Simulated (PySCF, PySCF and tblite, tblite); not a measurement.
**2-chloro-5-methylphenol (C₇H₇ClO): a path driven as rotation about a bond, and NMR exchange**

Aim: the barrier and rate of rotation about a bond in 2-chloro-5-methylphenol (C₇H₇ClO) (`Cc1ccc(Cl)c(O)c1`), and what it does to NMR lines.

Computed with tblite 0.8.0 (tight binding) and PySCF 2.14.0 (DFT, with response routines of our own); each step states its level. Atoms count from 0 throughout.

### Step 1. The molecule as given

16 atoms, charge 0, multiplicity 1; geometry from: force field or distance geometry start.

Bonds of the start (Å): C0–C1 1.50, C0–H10 1.11, C0–H11 1.09, C0–H9 1.09, C1–C2 1.39, C1–C8 1.41, C2–C3 1.41, C2–H12 1.10, C3–C4 1.39, C3–H13 1.08, C4–C6 1.39, C4–Cl5 1.73, C6–C8 1.40, C6–O7 1.37, C8–H15 1.08, O7–H14 0.98.

### Step 2. GFN2-xTB relaxation, start minimum

The job: settings as JSON, then the geometry in Å.

```
{"job": {"xc": "GFN2-xTB", "basis": "xTB", "kind": "relax"}, "charge": 0, "multiplicity": 1}
C     -0.672700    -2.773400     0.115100
C      0.002900    -1.507600    -0.333300
C     -0.532100    -0.261800    -0.015400
C      0.114100     0.923300    -0.408600
C      1.328000     0.838200    -1.071400
Cl     2.129900     2.290200    -1.548600
C      1.887500    -0.402400    -1.375300
O      3.086100    -0.526500    -2.025300
C      1.241600    -1.580200    -0.992900
H     -0.476900    -3.593600    -0.572500
H     -1.770500    -2.635000     0.137300
H     -0.342800    -3.057700     1.117600
H     -1.490800    -0.187800     0.527800
H     -0.321100     1.879300    -0.164400
H      3.393900     0.380300    -2.216500
H      1.688800    -2.535900    -1.213100
```

On the command line:

```bash
> OMP_NUM_THREADS=1 python ens_run.py task.json out
```

The driver reads the study from task.json and runs its stages one after another.

What it wrote:

```text
step      E/eV     max force
  0    -739.48250    1.072
  1    -739.53084    0.561
  2    -739.54562    0.253
  3    -739.55177    0.165
  4    -739.55381    0.124
  5    -739.55493    0.066
  6    -739.55542    0.052
  7    -739.55576    0.057
  8    -739.55603    0.043
  9    -739.55622    0.031
 10    -739.55635    0.030
 11    -739.55644    0.029
 12    -739.55651    0.024
 13    -739.55655    0.014
 14    -739.55658    0.012
 15    -739.55659    0.009
 16    -739.55660    0.009
 17    -739.55660    0.006
 18    -739.55661    0.006
 19    -739.55661    0.006
 20    -739.55662    0.006
 21    -739.55662    0.005
 22    -739.55663    0.004
 23    -739.55663    0.004
 24    -739.55663    0.004
 25    -739.55663    0.005
 26    -739.55664    0.004
 27    -739.55664    0.004
 28    -739.55664    0.004
 29    -739.55664    0.004
 30    -739.55665    0.005
 31    -739.55665    0.004
 32    -739.55665    0.003
```

Relaxing gained 0.074 eV and moved the atoms by 0.02 Å on average (rms).

### Step 3. Relaxed scan, rotation

The job: settings as JSON, then the geometry in Å.

```
{"job": {"xc": "GFN2-xTB", "basis": "xTB", "coordinate": [["t", [4, 6, 7, 14], 0.5], ["t", [8, 6, 7, 14], 0.5]], "kind": "drive"}, "charge": 0, "multiplicity": 1}
C     -0.680950    -2.765373     0.111818
C      0.010675    -1.506182    -0.312467
C     -0.538092    -0.262595    -0.021406
C      0.110316     0.900142    -0.395854
C      1.316012     0.822963    -1.065186
Cl     2.152867     2.276349    -1.551878
C      1.891783    -0.410749    -1.369723
O      3.067822    -0.512754    -2.023404
C      1.222090    -1.566388    -0.984182
H     -0.452676    -3.580631    -0.569704
H     -1.758050    -2.622555     0.147989
H     -0.345349    -3.054315     1.108014
H     -1.480347    -0.199299     0.500977
H     -0.317660     1.864757    -0.171463
H      3.392165     0.381102    -2.217536
H      1.675216    -2.515156    -1.225503
```

What it wrote:

```text
point  coordinate     E/eV
  0    104.500     -739.53446
  1    119.200     -739.47671
  2    134.100     -739.39681
  3    149.200     -739.31418
  4    164.400     -739.25024
  5    179.700     -739.21685
  6    195.100     -739.22129
  7    210.300     -739.25788
  8    225.400     -739.31319
  9    240.300     -739.37062
 10    255.100     -739.41315
 11    269.800     -739.42919
```

The highest point is number 5, 7.3 kcal/mol above the first.

### Step 4. Nudged elastic band, leg 1

Changed since step 3:

```diff
@@ -1,2 +1,2 @@
-{"job": {"xc": "GFN2-xTB", "basis": "xTB", "coordinate": [["t", [4, 6, 7, 14], 0.5], ["t", [8, 6, 7, 14], 0.5]], "kind": "drive"}, "charge": 0, "multiplicity": 1}
+{"job": {"xc": "GFN2-xTB", "basis": "xTB", "kind": "neb"}, "charge": 0, "multiplicity": 1}
 C     -0.680950    -2.765373     0.111818
```

What it wrote:

```text
image   E - E0 / eV
  0       0.0000
  1       0.0980
  2       0.2916
  3       0.3401
  4       0.1927
  5       0.1287
  6       0.1276
```

The highest point is number 3, 7.8 kcal/mol above the first.

### Step 5. Saddle search, leg 1

The job: settings as JSON, then the geometry in Å.

```
{"job": {"xc": "GFN2-xTB", "basis": "xTB", "kind": "saddle"}, "charge": 0, "multiplicity": 1}
C     -1.188463    -1.956584     0.741316
C     -0.551189    -0.673711     0.301522
C     -1.125839     0.548563     0.628048
C     -0.538606     1.736505     0.235821
C      0.636951     1.714771    -0.494625
Cl     1.381692     3.193565    -0.987685
C      1.231844     0.501627    -0.839020
O      2.356242     0.488763    -1.629217
C      0.630953    -0.680651    -0.426386
H     -0.941278    -2.768718     0.062564
H     -2.269793    -1.851991     0.787505
H     -0.834423    -2.226751     1.736533
H     -2.045450     0.574052     1.193185
H     -0.986151     2.683560     0.493017
H      3.147014     0.333819    -1.102708
H      1.096497    -1.616819    -0.699871
```

What it wrote:

```text
step      E/eV     max force
  0    -739.21655   0.0589
  1    -739.21474   0.1512
  2    -739.21508   0.0364
  3    -739.21499   0.0424
  4    -739.21501   0.0057
  5    -739.21501   0.0078
  6    -739.21501   0.0022
lowest wavenumbers (cm-1): -438.2 22.5 104.9 200.9 204.5 279.7
```

Point group C1; 1 imaginary mode, 438i cm⁻¹, carried by H14. Steps downhill from it reached both ends.

### Step 6. Shieldings, start: PBE0/pcSseg-1

The job: settings as JSON, then the geometry in Å.

```
{"job": {"kind": "nmr", "xc": "PBE0", "basis": "pcSseg-1", "pop": false}, "charge": 0, "multiplicity": 1}
C     -0.680950    -2.765373     0.111818
C      0.010675    -1.506182    -0.312467
C     -0.538092    -0.262595    -0.021406
C      0.110316     0.900142    -0.395854
C      1.316012     0.822963    -1.065186
Cl     2.152867     2.276349    -1.551878
C      1.891783    -0.410749    -1.369723
O      3.067822    -0.512754    -2.023404
C      1.222090    -1.566388    -0.984182
H     -0.452676    -3.580631    -0.569704
H     -1.758050    -2.622555     0.147989
H     -0.345349    -3.054315     1.108014
H     -1.480347    -0.199299     0.500977
H     -0.317660     1.864757    -0.171463
H      3.392165     0.381102    -2.217536
H      1.675216    -2.515156    -1.225503
```

What it wrote:

```text
coarse grid: 14656 points
cycle   1  E = -805.6310369843  dE =  1.648e+00  |g| = 6.348e-01  |ddm| = 4.139e+00
cycle   2  E = -805.5551379369  dE =  7.590e-02  |g| = 8.925e-01  |ddm| = 1.472e+00
cycle   3  E = -805.7094937629  dE = -1.544e-01  |g| = 1.342e-01  |ddm| = 1.000e+00
cycle   4  E = -805.7136224031  dE = -4.129e-03  |g| = 4.474e-02  |ddm| = 1.944e-01
cycle   5  E = -805.7140616960  dE = -4.393e-04  |g| = 1.768e-02  |ddm| = 6.493e-02
cycle   6  E = -805.7141297819  dE = -6.809e-05  |g| = 4.029e-03  |ddm| = 2.032e-02
cycle   7  E = -805.7141337948  dE = -4.013e-06  |g| = 1.319e-03  |ddm| = 5.692e-03
final grid: 139016 points
cycle   8  E = -805.7762364464  dE = -3.493e-05  |g| = 1.064e-02  |ddm| = 4.937e-02
cycle   9  E = -805.7762098347  dE =  2.661e-05  |g| = 1.551e-02  |ddm| = 2.664e-02
cycle  10  E = -805.7762613020  dE = -5.147e-05  |g| = 1.659e-03  |ddm| = 1.666e-02
cycle  11  E = -805.7762618376  dE = -5.356e-07  |g| = 3.489e-04  |ddm| = 1.802e-03
cycle  12  E = -805.7762618604  dE = -2.286e-08  |g| = 1.481e-04  |ddm| = 5.224e-04
cycle  13  E = -805.7762618659  dE = -5.487e-09  |g| = 4.247e-05  |ddm| = 1.928e-04
cycle  14  E = -805.7762618664  dE = -4.488e-10  |g| = 1.075e-05  |ddm| = 5.570e-05
converged SCF energy = -805.7762618664

GIAO shielding tensors (ppm)
atom      isotropic    diamagn.    paramagn.     s11        s22        s33       span
  0 C      163.227     244.153     -80.925    142.793    157.144    189.745     46.952
  1 C       42.036     261.404    -219.368    -57.728     10.329    173.508    231.236
  2 C       61.285     253.757    -192.473    -36.135     58.645    161.343    197.478
  3 C       52.455     252.038    -199.583    -44.605     45.806    156.163    200.768
  4 C       61.107     259.144    -198.036     -9.142     80.822    111.642    120.784
  5 Cl     805.449    1147.310    -341.862    616.721    794.199   1005.426    388.705
  6 C       28.135     252.467    -224.332    -53.465     14.176    123.694    177.159
  7 O      212.981     381.135    -168.154    161.770    219.899    257.274     95.504
  8 C       66.265     251.907    -185.642    -14.039     58.295    154.540    168.578
  9 H       29.416      27.803       1.614     24.280     28.991     34.979     10.699
 10 H       29.439      28.586       0.853     24.427     28.723     35.167     10.740
 11 H       28.989      27.732       1.257     25.701     26.093     35.172      9.470
 12 H       24.800      33.886      -9.087     20.985     25.084     28.329      7.345
 13 H       24.241      31.645      -7.404     19.762     24.074     28.888      9.125
 14 H       25.964      32.777      -6.813     15.101     28.118     34.672     19.571
 15 H       24.575      31.169      -6.595     20.269     24.241     29.214      8.944
```

Run time: 23 s. Hardware: 1 thread of Arm Neoverse V2, shared host; peak memory 0.87 GiB.

Key values: HOMO -6.66 eV, LUMO -0.46 eV; dipole 1.30 D.

(Continued in part 2 of 2.)
